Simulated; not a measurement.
# CaHI: one candidate of a structure search, part 2 of 4

The task: take a trial cell of CaHI to zero force and stress, then test the end with a random kick.

DFT PBE, scalar-relativistic, plane waves, PAW.

### Step 3. Coarse relaxation

input.yaml

```yaml
crystal:
  lattice:
    - [2.85972589, -2.92836057, 0.0]
    - [2.85972589, 2.92836057, 0.0]
    - [0.0, 0.0, 8.84526435]
  atoms:
    - { symbol: Ca, position: [0.25, 0.75, 0.11526227] }
    - { symbol: Ca, position: [0.75, 0.25, 0.88473773] }
    - { symbol: H, position: [0.75, 0.75, 0.0] }
    - { symbol: H, position: [0.25, 0.25, 0.0] }
    - { symbol: I, position: [0.25, 0.75, 0.68360079] }
    - { symbol: I, position: [0.75, 0.25, 0.31639921] }
basis:
  ecutwfc: 420
kpoints:
  mp_grid: { grid: [4, 4, 2] }
hamiltonian:
  xc: pbe
scf:
  occupations: { method: gaussian, width: 0.1 }
  lower_state_search: "off"
output:
  forces: true
  stress: true
  eigenvalues: true
relax:
  adjacent_minimum: "off"
  f_tol: 0.04
  max_steps: 70
  cell: { stress_tol: 0.4 }
```

Run with:

```sh
$ dft run input.yaml --threads 1 --pin off --max-ram 2560MiB --backend cpu --events-out ev --progress --plain --runs-dir out
```

The program printed:

```text
Warning: RAYON_NUM_THREADS=1 ignored (pool sized by the plan → 1); use --threads N
Engine: dft, aarch64-unknown-linux-gnu
Pseudopotentials: kind: paw
Pseudopotential: Ca, paw, valence charge 10, recommended cutoff 420 eV (normal), Ca.paw
Pseudopotential: H, paw, valence charge 1, recommended cutoff 420 eV (normal), H.paw
Pseudopotential: I, paw, valence charge 17, recommended cutoff 420 eV (normal), I.paw
Functional definition: PBE
  parameter kappa = 0.804
  parameter beta = 0.06672455060314922
  exchange = pbe_x(kappa = kappa, mu = beta*pi^2/3)
  correlation = pbe_c(beta = beta)
Crystal: 6 atoms, lattice volume = 148.146 Å³
Basis set: ecut = 420 eV, 2885 PW (Γ), exchange–correlation on 60×60×120 points (8 copies of the dense FFT grid, shifted against one another)
Bands: 34, of which v1, the nominal top of the filled ones, is band 28 counted from 1 (27 counted from 0)
Symmetry: 8 space group operations
Space group: Cmme (ITA 67), of the structure as read, at distance tolerance 5.3e-5 Å
k-points: 14 of 32
Non-local potential: Ca, projectors of the file, l = 0: 3, l = 1: 2, l = 2: 2
Non-local potential: H, projectors of the file, l = 0: 2, l = 1: 1
Non-local potential: I, projectors of the file, l = 0: 2, l = 1: 2, l = 2: 2, l = 3: 2
PAW form: soft (Blöchl's): semilocal exchange-correlation on the pseudo side does not see the compensation charge
PAW one-centre angular grid: Ca, 110 points (default); XC on 64 Gauss nodes
PAW one-centre angular grid: H, 110 points (default); XC on 64 Gauss nodes
PAW one-centre angular grid: I, 590 points (default); XC on 64 Gauss nodes
Initial density: superposition of atomic densities (neutral atoms: chi_scale 0, normalization atom), corrected by the library's trained network
Initial wavefunctions: pseudopotential atomic-orbital guess
Functional: x = pbe(κ = 0.804, μ = 0.2195149727645171), c = pbe(β = 0.06672455060314922)
SCF iter   1: F=—  HF=-18697.784694 eV  |F-HF|=—  |Δ(HF+E_count)|=         —  Δρ=9.32e-4  dr2=9.67e-4  ethr=1.77e-3  ⟨swp⟩=10.8  Hψ=2676  notcnv=0
preconditioner: auto → Resta (q_TF=auto, 2.320 Å⁻¹)  ε∞=4.0  [insulator: Δε(μ)=2.975 eV  Ē_g=7.889 eV  σ=0.100 eV  W_gap=1.00  n_scr=38 (ndim 8)  ℏωp=13.6 eV  f_vac=0.052  D(μ)=0.00/eV (n_scr^D=0)  ε∞_Penn≈4.0]
SCF iter   2: F=—  HF=-18697.786091 eV  |F-HF|=—  |Δ(HF+E_count)|=   1.40e-3  Δρ=6.80e-4  dr2=1.77e-3  ethr=1.73e-6  ⟨swp⟩=2.1  Hψ=982  notcnv=0  defer=1
SCF iter   3: F=—  HF=-18697.786106 eV  |F-HF|=—  |Δ(HF+E_count)|=   1.46e-5  Δρ=4.27e-4  dr2=4.85e-4  ethr=1.73e-6  ⟨swp⟩=2.0  Hψ=530  notcnv=0  defer=1
SCF iter   4: F=—  HF=-18697.786336 eV  |F-HF|=—  |Δ(HF+E_count)|=   2.30e-4  Δρ=1.20e-4  dr2=8.50e-5  ethr=8.67e-7  ⟨swp⟩=2.0  Hψ=594  notcnv=0  defer=1
SCF iter   5: F=—  HF=-18697.786273 eV  |F-HF|=—  |Δ(HF+E_count)|=   6.33e-5  Δρ=5.65e-5  dr2=2.38e-5  ethr=1.52e-7  ⟨swp⟩=1.9  Hψ=490  notcnv=0  defer=1
SCF iter   6: F=—  HF=-18697.786269 eV  |F-HF|=—  |Δ(HF+E_count)|=   3.72e-6  Δρ=2.19e-5  dr2=4.12e-6  ethr=4.25e-8  ⟨swp⟩=2.0  Hψ=528  notcnv=0  defer=1
SCF iter   7: F=—  HF=-18697.786268 eV  |F-HF|=—  |Δ(HF+E_count)|=   7.34e-7  Δρ=9.64e-6  dr2=9.90e-7  ethr=7.36e-9  ⟨swp⟩=2.0  Hψ=493  notcnv=0  defer=1
SCF iter   8: F=—  HF=-18697.786268 eV  |F-HF|=—  |Δ(HF+E_count)|=   1.85e-7  Δρ=3.95e-6  dr2=1.54e-7  ethr=1.77e-9  ⟨swp⟩=2.0  Hψ=512  notcnv=0  defer=1
SCF iter   9: F=-18697.786268 eV  HF=-18697.786268 eV  |F-HF|=8.16e-9  |Δ(HF+E_count)|=   3.52e-8  Δρ=8.87e-7  dr2=8.96e-9  ethr=1.79e-10  ⟨swp⟩=9.7  Hψ=2034  notcnv=0
SCF 1 converged in 9 iterations: F = -18697.786268 eV  dr2 = 8.96e-9
relax step   1: F+E_penalty+E_count = -18697.78626788 eV  Δ(F+E_penalty+E_count) = +0.000e0 eV  max|allowed force component| = 9.041e-1 eV/Å  Δτ_max = 0.0000 Å  P = -0.260 GPa  Ω = 148.146 Å³  (9 SCF iters, dr2 threshold 1.00e-7 eV, accepted)
Crystal: 6 atoms, lattice volume = 150.140 Å³
Basis set: ecut = 420 eV, 2941 PW (Γ), exchange–correlation on 60×60×120 points (8 copies of the dense FFT grid, shifted against one another)
Initial density: handed on by an earlier stage of this run
Initial wavefunctions: those handed on with the density
iter 1 solved again at ethr=1.52e-3 eV; its pass at ethr=3.10e-3 eV (dr2=8.51e-1 eV) is discarded
SCF iter   1: F=—  HF=-18698.177061 eV  |F-HF|=—  |Δ(HF+E_count)|=         —  Δρ=1.55e-2  dr2=8.60e-1  ethr=1.52e-3  ⟨swp⟩=1.0  Hψ=3138  notcnv=0
preconditioner: auto → Resta (q_TF=auto, 2.315 Å⁻¹)  ε∞=3.7  [insulator: Δε(μ)=3.092 eV  Ē_g=8.269 eV  σ=0.100 eV  W_gap=1.00  n_scr=38 (ndim 8)  ℏωp=13.6 eV  f_vac=0.070  D(μ)=0.00/eV (n_scr^D=0)  ε∞_Penn≈3.7]
SCF iter   2: F=—  HF=-18697.967751 eV  |F-HF|=—  |Δ(HF+E_count)|=   2.09e-1  Δρ=5.78e-3  dr2=8.87e-2  ethr=1.52e-3  ⟨swp⟩=3.4  Hψ=851  notcnv=0
SCF iter   3: F=—  HF=-18697.946637 eV  |F-HF|=—  |Δ(HF+E_count)|=   2.11e-2  Δρ=1.82e-3  dr2=4.86e-3  ethr=1.58e-4  ⟨swp⟩=2.6  Hψ=766  notcnv=0  defer=18
SCF iter   4: F=—  HF=-18697.946105 eV  |F-HF|=—  |Δ(HF+E_count)|=   5.32e-4  Δρ=2.93e-4  dr2=1.67e-4  ethr=8.68e-6  ⟨swp⟩=2.0  Hψ=641  notcnv=0  defer=18
SCF iter   5: F=—  HF=-18697.946137 eV  |F-HF|=—  |Δ(HF+E_count)|=   3.23e-5  Δρ=9.79e-5  dr2=9.89e-6  ethr=2.98e-7  ⟨swp⟩=3.0  Hψ=850  notcnv=0  defer=18
SCF iter   6: F=—  HF=-18697.946146 eV  |F-HF|=—  |Δ(HF+E_count)|=   9.13e-6  Δρ=2.17e-5  dr2=6.96e-7  ethr=1.07e-9  ⟨swp⟩=11.9  Hψ=2479  notcnv=0
SCF iter   7: F=-18697.946148 eV  HF=-18697.946148 eV  |F-HF|=7.64e-8  |Δ(HF+E_count)|=   1.39e-6  Δρ=5.23e-6  dr2=5.29e-8  ethr=1.07e-9  ⟨swp⟩=5.4  Hψ=1769  notcnv=0
SCF 2 converged in 7 iterations: F = -18697.946148 eV  dr2 = 5.29e-8
relax step   2: F+E_penalty+E_count = -18697.94614779 eV  Δ(F+E_penalty+E_count) = -1.599e-1 eV  max|allowed force component| = 2.693e-1 eV/Å  Δτ_max = 0.1908 Å  P = -0.470 GPa  Ω = 150.140 Å³  energy of the carried Pulay correction = -4.544e-4 eV  (7 SCF iters, dr2 threshold 6.00e-7 eV, accepted)
Crystal: 6 atoms, lattice volume = 149.129 Å³
Basis set: ecut = 420 eV, 2917 PW (Γ), exchange–correlation on 60×60×120 points (8 copies of the dense FFT grid, shifted against one another)
iter 1 solved again at ethr=7.40e-5 eV; its pass at ethr=3.10e-3 eV (dr2=4.14e-2 eV) is discarded
SCF iter   1: F=—  HF=-18697.990528 eV  |F-HF|=—  |Δ(HF+E_count)|=         —  Δρ=3.52e-3  dr2=4.28e-2  ethr=7.40e-5  ⟨swp⟩=1.8  Hψ=2684  notcnv=0
preconditioner: auto → Resta (q_TF=auto, 2.317 Å⁻¹)  ε∞=3.8  [insulator: Δε(μ)=3.235 eV  Ē_g=8.124 eV  σ=0.100 eV  W_gap=1.00  n_scr=38 (ndim 8)  ℏωp=13.6 eV  f_vac=0.081  D(μ)=0.00/eV (n_scr^D=0)  ε∞_Penn≈3.8]
SCF iter   2: F=—  HF=-18697.981098 eV  |F-HF|=—  |Δ(HF+E_count)|=   9.43e-3  Δρ=1.40e-3  dr2=4.93e-3  ethr=7.40e-5  ⟨swp⟩=2.3  Hψ=714  notcnv=0
SCF iter   3: F=—  HF=-18697.980175 eV  |F-HF|=—  |Δ(HF+E_count)|=   9.23e-4  Δρ=4.26e-4  dr2=2.76e-4  ethr=8.80e-6  ⟨swp⟩=2.0  Hψ=683  notcnv=0
SCF iter   4: F=—  HF=-18697.980151 eV  |F-HF|=—  |Δ(HF+E_count)|=   2.40e-5  Δρ=6.94e-5  dr2=9.22e-6  ethr=4.94e-7  ⟨swp⟩=2.0  Hψ=623  notcnv=0
SCF iter   5: F=—  HF=-18697.980157 eV  |F-HF|=—  |Δ(HF+E_count)|=   5.77e-6  Δρ=2.28e-5  dr2=6.19e-7  ethr=1.07e-9  ⟨swp⟩=9.6  Hψ=2343  notcnv=0
SCF iter   6: F=-18697.980158 eV  HF=-18697.980158 eV  |F-HF|=7.79e-8  |Δ(HF+E_count)|=   7.25e-7  Δρ=5.01e-6  dr2=5.05e-8  ethr=1.07e-9  ⟨swp⟩=5.5  Hψ=1824  notcnv=0
SCF 3 converged in 6 iterations: F = -18697.980158 eV  dr2 = 5.05e-8
relax step   3: F+E_penalty+E_count = -18697.98015776 eV  Δ(F+E_penalty+E_count) = -3.401e-2 eV  max|allowed force component| = 2.318e-2 eV/Å  Δτ_max = 0.0457 Å  P = -0.109 GPa  Ω = 149.129 Å³  energy of the carried Pulay correction = -2.247e-4 eV  (6 SCF iters, dr2 threshold 6.00e-7 eV, accepted)
Crystal: 6 atoms, lattice volume = 149.558 Å³
Basis set: ecut = 420 eV, 2935 PW (Γ), exchange–correlation on 60×60×120 points (8 copies of the dense FFT grid, shifted against one another)
iter 1 solved again at ethr=1.77e-5 eV; its pass at ethr=3.10e-3 eV (dr2=9.89e-3 eV) is discarded
SCF iter   1: F=—  HF=-18697.994300 eV  |F-HF|=—  |Δ(HF+E_count)|=         —  Δρ=2.23e-3  dr2=1.03e-2  ethr=1.77e-5  ⟨swp⟩=2.1  Hψ=2878  notcnv=0
preconditioner: auto → Resta (q_TF=auto, 2.316 Å⁻¹)  ε∞=3.7  [insulator: Δε(μ)=3.406 eV  Ē_g=8.205 eV  σ=0.100 eV  W_gap=1.00  n_scr=38 (ndim 8)  ℏωp=13.6 eV  f_vac=0.098  D(μ)=0.00/eV (n_scr^D=0)  ε∞_Penn≈3.7]
SCF iter   2: F=—  HF=-18697.992255 eV  |F-HF|=—  |Δ(HF+E_count)|=   2.05e-3  Δρ=1.07e-3  dr2=1.37e-3  ethr=1.77e-5  ⟨swp⟩=3.0  Hψ=868  notcnv=0
SCF iter   3: F=—  HF=-18697.992306 eV  |F-HF|=—  |Δ(HF+E_count)|=   5.05e-5  Δρ=3.37e-4  dr2=1.15e-4  ethr=2.44e-6  ⟨swp⟩=2.1  Hψ=685  notcnv=0
SCF iter   4: F=—  HF=-18697.992364 eV  |F-HF|=—  |Δ(HF+E_count)|=   5.87e-5  Δρ=4.99e-5  dr2=5.14e-6  ethr=2.05e-7  ⟨swp⟩=2.0  Hψ=592  notcnv=0
SCF iter   5: F=—  HF=-18697.992372 eV  |F-HF|=—  |Δ(HF+E_count)|=   7.71e-6  Δρ=1.81e-5  dr2=8.54e-7  ethr=1.07e-9  ⟨swp⟩=8.7  Hψ=2273  notcnv=0
SCF iter   6: F=-18697.992373 eV  HF=-18697.992373 eV  |F-HF|=6.64e-8  |Δ(HF+E_count)|=   1.06e-6  Δρ=5.69e-6  dr2=4.75e-8  ethr=1.07e-9  ⟨swp⟩=5.6  Hψ=1830  notcnv=0
SCF 4 converged in 6 iterations: F = -18697.992373 eV  dr2 = 4.75e-8
relax step   4: F+E_penalty+E_count = -18697.99237325 eV  Δ(F+E_penalty+E_count) = -1.222e-2 eV  max|allowed force component| = 5.945e-2 eV/Å  Δτ_max = 0.0254 Å  P = +0.252 GPa  Ω = 149.558 Å³  energy of the carried Pulay correction = -3.222e-4 eV  (6 SCF iters, dr2 threshold 6.00e-7 eV, accepted)
Crystal: 6 atoms, lattice volume = 152.565 Å³
Basis set: ecut = 420 eV, 2983 PW (Γ), exchange–correlation on 60×60×120 points (8 copies of the dense FFT grid, shifted against one another)
iter 1 solved again at ethr=1.65e-4 eV; its pass at ethr=3.10e-3 eV (dr2=9.23e-2 eV) is discarded
SCF iter   1: F=—  HF=-18698.019049 eV  |F-HF|=—  |Δ(HF+E_count)|=         —  Δρ=3.57e-3  dr2=9.37e-2  ethr=1.65e-4  ⟨swp⟩=1.3  Hψ=2931  notcnv=0
preconditioner: auto → Resta (q_TF=auto, 2.309 Å⁻¹)  ε∞=3.6  [insulator: Δε(μ)=3.569 eV  Ē_g=8.280 eV  σ=0.100 eV  W_gap=1.00  n_scr=38 (ndim 8)  ℏωp=13.4 eV  f_vac=0.118  D(μ)=0.00/eV (n_scr^D=0)  ε∞_Penn≈3.6]
SCF iter   2: F=—  HF=-18697.998587 eV  |F-HF|=—  |Δ(HF+E_count)|=   2.05e-2  Δρ=1.41e-3  dr2=6.51e-3  ethr=1.65e-4  ⟨swp⟩=2.4  Hψ=660  notcnv=0
SCF iter   3: F=—  HF=-18697.997449 eV  |F-HF|=—  |Δ(HF+E_count)|=   1.14e-3  Δρ=6.06e-4  dr2=4.86e-4  ethr=1.16e-5  ⟨swp⟩=2.0  Hψ=592  notcnv=0
SCF iter   4: F=—  HF=-18697.997491 eV  |F-HF|=—  |Δ(HF+E_count)|=   4.23e-5  Δρ=1.30e-4  dr2=3.90e-5  ethr=8.69e-7  ⟨swp⟩=2.0  Hψ=593  notcnv=0
SCF iter   5: F=—  HF=-18697.997519 eV  |F-HF|=—  |Δ(HF+E_count)|=   2.74e-5  Δρ=3.35e-5  dr2=1.99e-6  ethr=6.96e-8  ⟨swp⟩=2.1  Hψ=695  notcnv=0
SCF iter   6: F=-18697.997523 eV  HF=-18697.997523 eV  |F-HF|=2.10e-7  |Δ(HF+E_count)|=   3.98e-6  Δρ=9.04e-6  dr2=1.36e-7  ethr=1.03e-9  ⟨swp⟩=9.1  Hψ=2141  notcnv=0
SCF 5 converged in 6 iterations: F = -18697.997523 eV  dr2 = 1.36e-7
relax step   5: F+E_penalty+E_count = -18697.99752293 eV  Δ(F+E_penalty+E_count) = -5.150e-3 eV  max|allowed force component| = 3.582e-2 eV/Å  Δτ_max = 0.0461 Å  P = +0.162 GPa  Ω = 152.565 Å³  energy of the carried Pulay correction = -9.986e-4 eV  (6 SCF iters, dr2 threshold 5.78e-7 eV, accepted)
Crystal: 6 atoms, lattice volume = 155.820 Å³
Basis set: ecut = 420 eV, 3041 PW (Γ), exchange–correlation on 60×60×120 points (8 copies of the dense FFT grid, shifted against one another)
iter 1 solved again at ethr=1.79e-4 eV; its pass at ethr=3.10e-3 eV (dr2=1.00e-1 eV) is discarded
SCF iter   1: F=—  HF=-18698.023326 eV  |F-HF|=—  |Δ(HF+E_count)|=         —  Δρ=3.47e-3  dr2=1.02e-1  ethr=1.79e-4  ⟨swp⟩=1.4  Hψ=2837  notcnv=0
preconditioner: auto → Resta (q_TF=auto, 2.300 Å⁻¹)  ε∞=3.6  [insulator: Δε(μ)=3.698 eV  Ē_g=8.281 eV  σ=0.100 eV  W_gap=1.00  n_scr=38 (ndim 8)  ℏωp=13.3 eV  f_vac=0.137  D(μ)=0.00/eV (n_scr^D=0)  ε∞_Penn≈3.6]
SCF iter   2: F=—  HF=-18698.001293 eV  |F-HF|=—  |Δ(HF+E_count)|=   2.20e-2  Δρ=1.34e-3  dr2=6.90e-3  ethr=1.79e-4  ⟨swp⟩=2.4  Hψ=661  notcnv=0
SCF iter   3: F=—  HF=-18698.000102 eV  |F-HF|=—  |Δ(HF+E_count)|=   1.19e-3  Δρ=6.03e-4  dr2=5.48e-4  ethr=1.23e-5  ⟨swp⟩=2.0  Hψ=584  notcnv=0
SCF iter   4: F=—  HF=-18698.000190 eV  |F-HF|=—  |Δ(HF+E_count)|=   8.79e-5  Δρ=1.31e-4  dr2=4.15e-5  ethr=9.78e-7  ⟨swp⟩=2.1  Hψ=618  notcnv=0
SCF iter   5: F=—  HF=-18698.000074 eV  |F-HF|=—  |Δ(HF+E_count)|=   1.16e-4  Δρ=3.25e-5  dr2=2.04e-6  ethr=7.41e-8  ⟨swp⟩=2.0  Hψ=683  notcnv=0
SCF iter   6: F=—  HF=-18698.000077 eV  |F-HF|=—  |Δ(HF+E_count)|=   3.72e-6  Δρ=8.82e-6  dr2=1.52e-7  ethr=3.64e-9  ⟨swp⟩=2.0  Hψ=667  notcnv=0
SCF iter   7: F=—  HF=-18698.000078 eV  |F-HF|=—  |Δ(HF+E_count)|=   3.34e-7  Δρ=2.66e-6  dr2=1.18e-8  ethr=2.72e-10  ⟨swp⟩=2.1  Hψ=840  notcnv=0
SCF iter   8: F=-18698.000078 eV  HF=-18698.000078 eV  |F-HF|=1.06e-10  |Δ(HF+E_count)|=   1.91e-8  Δρ=6.23e-7  dr2=6.60e-10  ethr=6.86e-12  ⟨swp⟩=8.1  Hψ=2027  notcnv=0
SCF 6 converged in 8 iterations: F = -18698.000078 eV  dr2 = 6.60e-10
relax step   6: F+E_penalty+E_count = -18698.00007780 eV  Δ(F+E_penalty+E_count) = -2.555e-3 eV  max|allowed force component| = 5.769e-3 eV/Å  Δτ_max = 0.0419 Å  P = +0.053 GPa  Ω = 155.820 Å³  energy of the carried Pulay correction = -1.715e-3 eV  (8 SCF iters, accepted)
Basis set: ecut = 420 eV, 3041 PW (Γ), exchange–correlation on 54×54×144 points (8 copies of the dense FFT grid, shifted against one another)
Initial wavefunctions: pseudopotential atomic-orbital guess (no wavefunctions were taken with the density)
iter 1 solved again at ethr=2.06e-6 eV; its pass at ethr=3.10e-3 eV (dr2=1.16e-3 eV) is discarded
SCF iter   1: F=—  HF=-18697.980901 eV  |F-HF|=—  |Δ(HF+E_count)|=         —  Δρ=7.96e-4  dr2=2.68e-5  ethr=2.06e-6  ⟨swp⟩=3.1  Hψ=3790  notcnv=0
preconditioner: auto → Resta (q_TF=auto, 2.300 Å⁻¹)  ε∞=3.6  [insulator: Δε(μ)=3.621 eV  Ē_g=8.176 eV  σ=0.100 eV  W_gap=1.00  n_scr=38 (ndim 8)  ℏωp=13.3 eV  f_vac=0.133  D(μ)=0.00/eV (n_scr^D=0)  ε∞_Penn≈3.6]
SCF iter   2: F=—  HF=-18697.996501 eV  |F-HF|=—  |Δ(HF+E_count)|=   1.56e-2  Δρ=4.02e-4  dr2=6.36e-6  ethr=4.79e-8  ⟨swp⟩=3.0  Hψ=655  notcnv=0
SCF iter   3: F=—  HF=-18698.002696 eV  |F-HF|=—  |Δ(HF+E_count)|=   6.20e-3  Δρ=3.77e-5  dr2=2.61e-7  ethr=1.14e-8  ⟨swp⟩=2.3  Hψ=632  notcnv=0
SCF iter   4: F=—  HF=-18698.002756 eV  |F-HF|=—  |Δ(HF+E_count)|=   6.01e-5  Δρ=3.95e-6  dr2=8.65e-9  ethr=4.65e-10  ⟨swp⟩=2.0  Hψ=690  notcnv=0
SCF iter   5: F=-18698.002757 eV  HF=-18698.002757 eV  |F-HF|=5.02e-9  |Δ(HF+E_count)|=   3.65e-7  Δρ=7.95e-7  dr2=7.89e-10  ethr=6.86e-12  ⟨swp⟩=8.1  Hψ=1986  notcnv=0
SCF 7 converged in 5 iterations: F = -18698.002757 eV  dr2 = 7.89e-10
relax step   7: F+E_penalty+E_count = -18698.00275655 eV  Δ(F+E_penalty+E_count) = -2.679e-3 eV  max|allowed force component| = 5.724e-3 eV/Å  Δτ_max = 0.0000 Å  P = +0.065 GPa  Ω = 155.820 Å³  stress off target by 1.12e-1 GPa  SCF on the basis re-selected at this cell (its energy is not comparable with the rows above)  (5 SCF iters)
basis re-selected at this cell: Δ(F+E_penalty+E_count) = -2.679e-3 eV, ΔP = +0.012 GPa vs the last step (what re-selecting the basis moved, of the pressure what is left beyond the Pulay correction that the steps carried, after the strain that the cell walked since its last selection, with what the two solves' SCF thresholds leave and, on support functions, any second-order correction that the steps lacked; it is no measure of the basis error at this ecutwfc). The dense FFT grid was sized anew with the basis: this SCF ran on 27×27×72 points, the steps before it on 30×30×60, so part of this shift can come from that change (see relax.cell in the input reference). This SCF's stress stands 1.12e-1 GPa from its target on what of the cell is left free (relax.cell.stress_tol is 4.00e-1 GPa) and its largest allowed force component is 5.72e-3 eV/Å (relax.f_tol is 4.00e-2 eV/Å): within both
SCF converged after 5 iterations
Free energy (F): -18698.002757 eV
Harris-Foulkes:  -18698.002757 eV  (|F-HF|=5.02e-9)
Internal energy: -18698.002757 eV  (E = F + TS)
E sigma→0 (E₀):  -18698.002757 eV
Fermi energy:    6.080015 eV
--- Per-component energies (eV) ---
  E_band       = -1097.797558
  E_kinetic    = 960.822722
  E_local      = -5977.084242  (includes V_loc(G=0)·N_el)
  E_nonlocal   = -51.251043
  E_hartree    = 2779.724008
  E_xc         = -549.904961
  E_vxc        = -624.545771  (∫ρ·V_xc dr)
  E_paw        = -11351.131889  (= ΣΔE_a)
  E_vpaw       = -965.185473  (= ΣTr[D̂ρ^β])
  E_aug_tail   = -0.002234  (compensation charges beyond the density's cutoff)
  E_ewald      = -4509.175118
  E_smearing   = -0.000000  (= −TS)
  E_closure    = -0.000000  (closes the sum)
  Σ components = -18698.002757   (vs F -18698.002757, Δ=0.00e0)
--- Forces (eV/Å), atoms counted from 1 ---
  atom   1  Ca     0.00000000     0.00000000    -0.00245407
  atom   2  Ca    -0.00000000    -0.00000000     0.00245407
  atom   3  H     -0.00000000    -0.00000000    -0.00000000
  atom   4  H      0.00000000     0.00000000     0.00000000
  atom   5  I      0.00000000     0.00000000    -0.00572374
  atom   6  I     -0.00000000    -0.00000000     0.00572374
  max |Σ_I F_I| component: 8.67e-19 eV/Å
--- Stress (GPa, compression-positive) ---
        0.032943       0.000000      -0.000000
        0.000000       0.051564       0.000000
       -0.000000       0.000000       0.111630
  P = ⅓ Tr σ = 0.0654 GPa (0.654 kbar)
--- Band table (eV; the first three rows and the last of 14) ---
  k-point 0: bands = ["-39.1161", "-39.1161", "-39.1138", "-39.1138", "-39.1083", "-39.1083", "-39.1083", "-39.1083", "-39.1058", "-39.1057", "-35.1495", "-35.1317", "-16.2480", "-16.1536", "-16.1317", "-16.1315", "-16.0797", "-16.0797", "-7.1336", "-7.0348", "0.4337", "2.8341", "3.4601", "3.6151", "3.9578", "3.9601", "4.0173", "4.0196", "8.0307", "8.5773", "9.0147", "9.0155", "9.3044", "9.5173"]
  k-point 1: bands = ["-39.1161", "-39.1161", "-39.1138", "-39.1138", "-39.1083", "-39.1083", "-39.1083", "-39.1083", "-39.1058", "-39.1057", "-35.1495", "-35.1317", "-16.2480", "-16.1536", "-16.1317", "-16.1315", "-16.0797", "-16.0797", "-7.0998", "-7.0698", "0.5282", "2.2989", "3.4602", "3.9355", "3.9379", "4.0407", "4.0430", "4.2699", "8.0135", "8.3715", "9.0079", "9.0143", "9.0152", "9.2207"]
  k-point 2: bands = ["-39.1162", "-39.1162", "-39.1133", "-39.1133", "-39.1085", "-39.1084", "-39.1083", "-39.1083", "-39.1056", "-39.1056", "-35.1451", "-35.1325", "-16.2396", "-16.1980", "-16.1247", "-16.1209", "-16.1138", "-16.0841", "-6.9650", "-6.8956", "0.8038", "2.3728", "2.6463", "2.9877", "3.5963", "3.9078", "4.0519", "4.0815", "8.2775", "8.4521", "8.7323", "9.0630", "9.7044", "9.8669"]
  k-point 13: bands = ["-39.1167", "-39.1167", "-39.1118", "-39.1118", "-39.1086", "-39.1086", "-39.1085", "-39.1085", "-39.1050", "-39.1050", "-35.1335", "-35.1335", "-16.2133", "-16.2132", "-16.1796", "-16.1794", "-16.1210", "-16.1210", "-6.5261", "-6.5261", "2.0585", "2.0605", "2.0669", "2.0679", "2.9378", "2.9400", "3.2091", "3.2094", "8.2188", "8.2189", "9.2045", "9.2054", "10.2378", "10.2404"]
--- Relaxed structure (6 steps of the walk, 6 accepted, 1 SCFs on fresh bases) ---
  F+E_penalty+E_count = -18698.00275655 eV   max|allowed force component| = 5.724e-3 eV/Å   (the final SCF, on the basis selected at the relaxed cell)
  cell:  # Å, volume = 155.8198 Å³
    - [2.8514388972474434, -2.8498345881015252, -1.2862346556790963e-17]
    - [2.8514388972474434, 2.8498345881015252, -1.2862346556790973e-17]
    - [-3.978383237846911e-17, -1.4165787483701124e-32, 9.587578212296174]
  atoms:
    - { symbol: Ca, position: [0.25, 0.75, 0.1261018146122149] }
    - { symbol: Ca, position: [0.75, 0.25, 0.8738981853877853] }
    - { symbol: H, position: [0.7500000000000001, 0.7500000000000001, -6.537296521374563e-20] }
    - { symbol: H, position: [0.25, 0.25, -6.537296521374592e-20] }
    - { symbol: I, position: [0.25, 0.75, 0.7077792089469913] }
    - { symbol: I, position: [0.75, 0.25, 0.29222079105300885] }
```

Run time: 39 s. Hardware: 1 thread of Arm Neoverse V1, shared host; peak memory 0.4 GiB.

Step by step:

| step | energy from step 1 (eV/cell) | largest force component (eV/Å) | pressure (GPa) | volume (Å³) |
| --- | --- | --- | --- | --- |
| 1 | 0.0000 | 0.9041 | -0.26 | 148.15 |
| 2 | -0.1599 | 0.2693 | -0.47 | 150.14 |
| 3 | -0.1939 | 0.0232 | -0.11 | 149.13 |
| 4 | -0.2061 | 0.0595 | 0.25 | 149.56 |
| 5 | -0.2113 | 0.0358 | 0.16 | 152.57 |
| 6 | -0.2138 | 0.0058 | 0.05 | 155.82 |
| 7 | -0.2165 | 0.0057 | 0.07 | 155.82 |

Step 1 is the start. Step 7 repeats the geometry before it on a plane-wave basis chosen anew for that cell, so its energy need not be comparable with the rows above.

Lengths and angles in the start's conventional setting:

|  | before | after | change |
| --- | --- | --- | --- |
| a (Å) | 5.719 | 5.703 | -0.3 % |
| b (Å) | 5.857 | 5.700 | -2.7 % |
| c (Å) | 8.845 | 9.588 | +8.4 % |
| volume (Å³/atom) | 24.69 | 25.97 | +5.2 % |
| shortest distance (Å) | 2.286 | 2.350 | +2.8 % |
| space group (0.01 Å) | Cmme | P4/nmm | changed |

Forces and stress were held to the start's 8 operations: a distortion of lower symmetry was not tested.

(Part 2 of 4 ends here.)
